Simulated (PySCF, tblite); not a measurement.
# C₅H₉GeNS: geometry, infrared bands and NMR shifts

Wanted: the infrared bands and NMR shifts of C₅H₉GeNS (`C[C@@H]1[GeH2][CH2][C@@]1(S)C#N`), by calculation.

Programs: tblite 0.8.0 and PySCF 2.14.0, with density-fitted response routines of our own. Each step states its level of theory. These are calculated values for one molecule in the gas phase, unless marked as measured. Atoms count from 0, in the outputs and in this text.

## Step 1: The molecule as given

17 atoms, charge 0, multiplicity 1; geometry from: force field or distance geometry start.

Bonds of the start (Å): C0–C1 1.52, C1–Ge2 1.91, Ge2–C3 1.95, C3–C4 1.52, C4–S5 1.80, C4–C6 1.47, C6–N7 1.14, C4–C1 1.52, C0–H8 1.12, C0–H9 1.11, C0–H10 1.10, C1–H11 1.11, Ge2–H12 1.54, Ge2–H13 1.54, C3–H14 1.09, C3–H15 1.11, S5–H16 1.41.

## Step 2: Optimising the geometry with GFN2-xTB

What the job is given:

```
{"job": {"kind": "relax", "xc": "GFN2-xTB", "basis": "xTB"}, "charge": 0, "multiplicity": 1}
C      1.712300    -0.850200     0.589700
C      0.715400    -0.192200    -0.358300
Ge     0.497900     1.697500    -0.196100
C     -1.041800     0.769800    -0.956800
C     -0.743800    -0.354200     0.016400
S     -1.037700     0.012500     1.751900
C     -1.344300    -1.603700    -0.458300
N     -1.825200    -2.579000    -0.814700
H      2.021700    -1.852100     0.198600
H      1.268700    -1.039600     1.593400
H      2.611600    -0.216500     0.685600
H      0.920200    -0.583600    -1.379700
H      0.288500     2.268600     1.222700
H      1.308200     2.553900    -1.191000
H     -0.946800     0.453400    -1.996900
H     -2.020500     1.237200    -0.738500
H     -2.391500     0.290200     2.022200
```

The run is started by

```
$ OMP_NUM_THREADS=1 python probes_run.py task.json out
```

The driver reads the jobs from task.json and runs them one after another.

Log:

```text
step      E/eV     max force
  0    -632.92616    3.955
  1    -633.39767    1.544
  2    -633.47287    5.644
  3    -633.63426    1.739
  4    -633.72996    1.063
  5    -633.87043    0.590
  6    -633.93967    0.704
  7    -633.98130    0.599
  8    -634.01034    0.404
  9    -634.03093    0.406
 10    -634.04920    0.412
 11    -634.06800    0.379
 12    -634.08660    0.325
 13    -634.10514    0.357
 14    -634.12277    0.352
 15    -634.13777    0.295
 16    -634.14953    0.239
 17    -634.15872    0.206
 18    -634.16623    0.244
 19    -634.17226    0.181
 20    -634.17713    0.194
 21    -634.18120    0.137
 22    -634.18431    0.144
 23    -634.18660    0.143
 24    -634.18864    0.114
 25    -634.19075    0.119
 26    -634.19295    0.132
 27    -634.19524    0.152
 28    -634.19780    0.139
 29    -634.20100    0.126
 30    -634.20483    0.162
 31    -634.20851    0.128
 32    -634.21150    0.119
 33    -634.21430    0.130
 34    -634.21775    0.184
 35    -634.22197    0.205
 36    -634.22620    0.179
 37    -634.22980    0.179
 38    -634.23287    0.146
 39    -634.23571    0.174
 40    -634.23805    0.121
 41    -634.23859    0.176
 42    -634.24036    0.108
 43    -634.24119    0.082
 44    -634.24328    0.058
 45    -634.24396    0.073
 46    -634.24467    0.060
 47    -634.24508    0.054
 48    -634.24565    0.060
 49    -634.24637    0.060
 50    -634.24727    0.084
 51    -634.24824    0.090
 52    -634.24927    0.088
 53    -634.25031    0.087
 54    -634.25120    0.057
 55    -634.25187    0.075
 56    -634.25232    0.067
 57    -634.25267    0.044
 58    -634.25297    0.040
 59    -634.25332    0.035
 60    -634.25351    0.034
 61    -634.25374    0.031
 62    -634.25393    0.027
 63    -634.25413    0.025
 64    -634.25430    0.026
 65    -634.25443    0.027
 66    -634.25453    0.026
 67    -634.25462    0.019
 68    -634.25469    0.016
 69    -634.25475    0.015
 70    -634.25479    0.018
 71    -634.25484    0.017
 72    -634.25489    0.015
 73    -634.25493    0.017
 74    -634.25497    0.014
 75    -634.25499    0.011
 76    -634.25501    0.013
 77    -634.25503    0.012
 78    -634.25505    0.008
```

Hardware: 1 thread of Arm Neoverse V1, shared host.

Relaxation path: (not every step is listed)

| step | energy from step 0 (eV) | largest force (eV/Å) |
| --- | --- | --- |
| 0 | 0.0000 | 3.9548 |
| 1 | -0.4715 | 1.5438 |
| 2 | -0.5467 | 5.6442 |
| 3 | -0.7081 | 1.7391 |
| 4 | -0.8038 | 1.0628 |
| 5 | -0.9443 | 0.5896 |
| 6 | -1.0135 | 0.7038 |
| 7 | -1.0551 | 0.5994 |
| 8 | -1.0842 | 0.4036 |
| 14 | -1.1966 | 0.3520 |
| 20 | -1.2510 | 0.1943 |
| 26 | -1.2668 | 0.1315 |
| 32 | -1.2853 | 0.1193 |
| 38 | -1.3067 | 0.1461 |
| 44 | -1.3171 | 0.0577 |
| 50 | -1.3211 | 0.0837 |
| 56 | -1.3262 | 0.0671 |
| 62 | -1.3278 | 0.0266 |
| 68 | -1.3285 | 0.0159 |
| 73 | -1.3288 | 0.0166 |
| 74 | -1.3288 | 0.0136 |
| 75 | -1.3288 | 0.0106 |
| 76 | -1.3288 | 0.0125 |
| 77 | -1.3289 | 0.0117 |
| 78 | -1.3289 | 0.0083 |

Distances of close pairs at the start and the end, largest changes first:

| bond | before (Å) | after (Å) | change (Å) |
| --- | --- | --- | --- |
| C1–Ge2 | 1.909 | 2.007 | +0.098 |
| S5–H16 | 1.408 | 1.333 | -0.076 |
| C4–S5 | 1.798 | 1.848 | +0.050 |
| Ge2–C3 | 1.952 | 1.994 | +0.042 |
| Ge2–H12 | 1.544 | 1.502 | -0.042 |
| Ge2–H13 | 1.543 | 1.508 | -0.034 |
| C4–C6 | 1.465 | 1.433 | -0.033 |
| C1–C4 | 1.515 | 1.546 | +0.031 |

The end geometry stands in the next job.

## Step 3: Vibrational analysis with GFN2-xTB

What the job is given:

```
{"job": {"kind": "ir", "xc": "GFN2-xTB", "basis": "xTB"}, "charge": 0, "multiplicity": 1}
C      1.715075    -0.908353     0.741927
C      0.830466    -0.196963    -0.259363
Ge     0.538599     1.787655    -0.337303
C     -1.202658     0.921127    -0.777487
C     -0.696932    -0.355566    -0.082062
S     -1.096028    -0.261519     1.719682
C     -1.234023    -1.583285    -0.589181
N     -1.664472    -2.561615    -0.999507
H      1.531449    -1.983062     0.720616
H      1.528699    -0.548394     1.752623
H      2.761760    -0.729958     0.501676
H      1.072388    -0.547749    -1.270020
H      0.570968     2.532127     0.966423
H      1.218033     2.609616    -1.404040
H     -1.313120     0.744517    -1.849249
H     -2.151088     1.290961    -0.393643
H     -2.416114    -0.197507     1.549000
```

Log:

```text
mode    cm-1     km/mol
  1      71.2      0.68
  2     115.2      5.49
  3     126.2      6.12
  4     181.9      1.22
  5     207.6      0.23
  6     220.1     18.01
  7     240.2     20.52
  8     310.9      0.59
  9     341.6      6.06
 10     370.0     10.09
 11     428.3     19.81
 12     456.2      1.44
 13     490.9      4.48
 14     542.5     84.98
 15     545.1     70.52
 16     594.6     13.65
 17     611.7     21.16
 18     642.0     20.10
 19     750.2     47.21
 20     798.8    231.79
 21     823.1     27.30
 22     855.8     21.70
 23     994.2     10.42
 24    1031.4      0.23
 25    1046.8      1.83
 26    1093.8      2.34
 27    1121.0      5.19
 28    1145.7      1.42
 29    1158.6      1.88
 30    1207.4      7.02
 31    1290.5      1.37
 32    1413.3      5.79
 33    1440.5      5.36
 34    1487.7      5.20
 35    1492.1      4.37
 36    1918.8    284.80
 37    2014.8    440.25
 38    2384.6    193.39
 39    2423.7    117.33
 40    2895.1     32.99
 41    2958.6     26.69
 42    2997.3     22.34
 43    3001.9     26.17
 44    3018.3     43.24
 45    3023.8     10.91
```

Which atoms move in the most intense modes:

| cm⁻¹ | km/mol | atoms |
| --- | --- | --- |
| 542 | 85.0 | H13 44 %, C6 17 %, C1 13 % |
| 545 | 70.5 | H12 57 % |
| 750 | 47.2 | H15 29 %, C3 27 %, H14 21 % |
| 799 | 231.8 | H12 49 %, H13 45 % |
| 1919 | 284.8 | H13 75 %, H12 24 % |
| 2015 | 440.2 | H12 74 %, H13 24 % |
| 2385 | 193.4 | C6 60 %, N7 40 % |
| 2424 | 117.3 | H16 97 % |

## Step 4: Nuclear shieldings: PBE0/pcSseg-1

Settings changed since step 3:

```diff
@@ -1,2 +1,2 @@
-{"job": {"kind": "ir", "xc": "GFN2-xTB", "basis": "xTB"}, "charge": 0, "multiplicity": 1}
+{"job": {"kind": "nmr", "xc": "PBE0", "basis": "pcSseg-1"}, "charge": 0, "multiplicity": 1}
 C      1.715075    -0.908353     0.741927
```

Level: GIAO PBE0/pcSseg-1 NMR shielding, non-relativistic, gas phase.

Log:

```text
coarse grid: 67000 points
cycle   1  E = -2724.7706892761  dE =  3.791e-01  |g| = 9.769e-01  |ddm| = 4.046e+00
cycle   2  E = -2724.6139535721  dE =  1.567e-01  |g| = 1.273e+00  |ddm| = 1.560e+00
cycle   3  E = -2724.8441448915  dE = -2.302e-01  |g| = 3.974e-01  |ddm| = 1.203e+00
cycle   4  E = -2724.8757398271  dE = -3.159e-02  |g| = 9.442e-02  |ddm| = 3.540e-01
cycle   5  E = -2724.8773192301  dE = -1.579e-03  |g| = 2.079e-02  |ddm| = 1.009e-01
cycle   6  E = -2724.8774270051  dE = -1.078e-04  |g| = 5.349e-03  |ddm| = 2.615e-02
cycle   7  E = -2724.8774330800  dE = -6.075e-06  |g| = 1.441e-03  |ddm| = 7.705e-03
final grid: 140168 points
cycle   8  E = -2724.8775478134  dE =  1.385e-07  |g| = 1.762e-03  |ddm| = 5.109e-03
cycle   9  E = -2724.8775471017  dE =  7.117e-07  |g| = 2.483e-03  |ddm| = 5.430e-03
cycle  10  E = -2724.8775485718  dE = -1.470e-06  |g| = 2.444e-04  |ddm| = 3.026e-03
cycle  11  E = -2724.8775485843  dE = -1.246e-08  |g| = 9.174e-05  |ddm| = 2.660e-04
cycle  12  E = -2724.8775485859  dE = -1.644e-09  |g| = 1.863e-05  |ddm| = 8.767e-05
cycle  13  E = -2724.8775485860  dE = -6.366e-11  |g| = 3.529e-06  |ddm| = 1.937e-05
converged SCF energy = -2724.8775485860

GIAO shielding tensors (ppm)
atom      isotropic    diamagn.    paramagn.     s11        s22        s33       span
  0 C      168.665     243.826     -75.160    156.140    163.542    186.315     30.175
  1 C      143.810     247.421    -103.611    115.729    149.814    165.886     50.157
  2 Ge    1455.927    2755.855   -1299.928   1367.570   1458.791   1541.421    173.851
  3 C      150.883     249.073     -98.190    121.300    145.041    186.309     65.009
  4 C      142.041     251.468    -109.427    133.032    139.748    153.344     20.312
  5 S      472.795    1056.209    -583.414    249.682    422.753    745.950    496.268
  6 C       60.017     259.323    -199.306    -67.499    -54.649    302.198    369.697
  7 N      -31.909     341.276    -373.185   -182.157   -154.896    241.328    423.484
  8 H       30.000      28.483       1.516     25.364     27.522     37.114     11.750
  9 H       30.136      28.940       1.196     25.218     30.598     34.591      9.372
 10 H       30.478      27.831       2.647     25.509     27.595     38.330     12.821
 11 H       28.967      31.820      -2.853     26.296     27.991     32.614      6.318
 12 H       26.736      28.779      -2.042     19.715     23.554     36.940     17.225
 13 H       27.054      28.736      -1.682     20.698     21.219     39.244     18.546
 14 H       29.287      30.561      -1.274     25.424     26.981     35.456     10.032
 15 H       29.943      31.173      -1.229     25.193     28.111     36.524     11.331
 16 H       29.260      30.586      -1.326     23.188     27.090     37.502     14.315
```

It took 51 s on 1 thread of Arm Neoverse V1, shared host; peak memory 0.96 GiB.

The references, computed at this level on geometries of the same kind, shield at (ppm): 1H TMS 31.72, 13C TMS 186.9, 15N NH3 267.7, 33S CS2 504, 73Ge GeMe4 1331. Their shielding less the atom's gives the shift. The references are single molecules in the gas phase, so shifts against H2O, NH3, PH3, H3PO4 or CFCl3 are not on the usual liquid scales and can be off by tens of ppm. Atoms listed in one row are averaged.

| atoms | environment | σ (ppm) | δ (ppm) |
| --- | --- | --- | --- |
| C6 | nitrile carbon | 60.0 | 126.9 |
| C4 | fully substituted sp3 carbon bonded to S, α to a nitrile | 142.0 | 44.9 |
| C1 | sp3 CH bonded to Ge | 143.8 | 43.1 |
| C3 | sp3 CH2 bonded to Ge | 150.9 | 36.0 |
| C0 | methyl carbon | 168.7 | 18.3 |
| H12 | hydrogen on a germanium bonded to 2 C, in a 4-membered ring | 26.74 | 4.98 |
| H13 | hydrogen on a germanium bonded to 2 C, in a 4-membered ring | 27.05 | 4.66 |
| H11 | hydrogen on an sp3 CH bonded to Ge | 28.97 | 2.75 |
| H16 | hydrogen on a thiol sulfur | 29.26 | 2.46 |
| H14 | hydrogen on an sp3 CH2 bonded to Ge | 29.29 | 2.43 |
| H15 | hydrogen on an sp3 CH2 bonded to Ge | 29.94 | 1.77 |
| H8, H9, H10 | hydrogen on a methyl carbon | 30.20 | 1.51 |
| Ge2 | germanium bonded to 2 C, 2 H, in a 4-membered ring | 1456 | -125 |
| S5 | thiol sulfur | 473 | 31 |
| N7 | nitrile nitrogen | -31.9 | 299.6 |

Charges from the same density, by scheme (e):

| atoms | Mulliken | IAO | Hirshfeld | ESP fit |
| --- | --- | --- | --- | --- |
| C0 | -0.16 | -0.42 | -0.13 | -0.72 |
| C1 | -0.43 | -0.31 | -0.09 | 0.22 |
| Ge2 | 0.43 | 0.59 | 0.34 | 0.29 |
| C3 | -0.25 | -0.49 | -0.16 | -0.35 |
| C4 | -0.67 | -0.07 | 0.02 | -0.59 |
| S5 | 0.02 | -0.04 | 0.00 | -0.23 |
| C6 | 0.29 | 0.13 | 0.07 | 0.64 |
| N7 | -0.24 | -0.25 | -0.23 | -0.52 |

Mayer bond orders: C0–C1 1.04, C1–Ge2 0.88, Ge2–C3 0.92, C3–C4 0.93, C4–S5 1.10, C4–C6 0.92, C6–N7 3.07, C4–C1 0.89.

Ring of atoms C1, Ge2, C3, C4: NICS(0) -3.7, NICS(1) -2.8, NICS(1)zz 1.6 ppm (means of both faces).

## Step 5: Outcome

| quantity | value |
| --- | --- |
| strongest single infrared mode (GFN2-xTB) | 2015 cm⁻¹, 440 km/mol |
| zero-point energy (GFN2-xTB) | 74.7 kcal/mol |
| 13C shifts against TMS (PBE0/pcSseg-1) | 126.9, 44.9, 43.1, 36.0, 18.3 ppm |
| 1H shifts against TMS (PBE0/pcSseg-1, means over atoms taken as alike) | 4.98, 4.66, 2.75, 2.46, 2.43, 1.77, 1.51 ppm |
| 73Ge shifts against GeMe4 (PBE0/pcSseg-1) | -125 ppm |
| 33S shifts against CS2 (PBE0/pcSseg-1) | 31 ppm |
| 15N shifts against NH3 (PBE0/pcSseg-1) | 299.6 ppm |

Relaxing lowered the energy by 1.329 eV in 78 steps; the close pair that moved most is C1–Ge2, from 1.909 to 2.007 Å. No mode is imaginary among the 45: a minimum at this level. The strongest single mode, at 2015 cm⁻¹, moves mainly H12. GFN2-xTB is a fitted tight-binding method: band positions and strengths are rough. Its intensities can rank the bands wrongly. At PBE0/pcSseg-1: Shielding is most anisotropic at S5 (span 496 ppm, paramagnetic term -583 ppm). Spin-orbit coupling is left out, which matters for shieldings and couplings at and beside the heavy atoms.
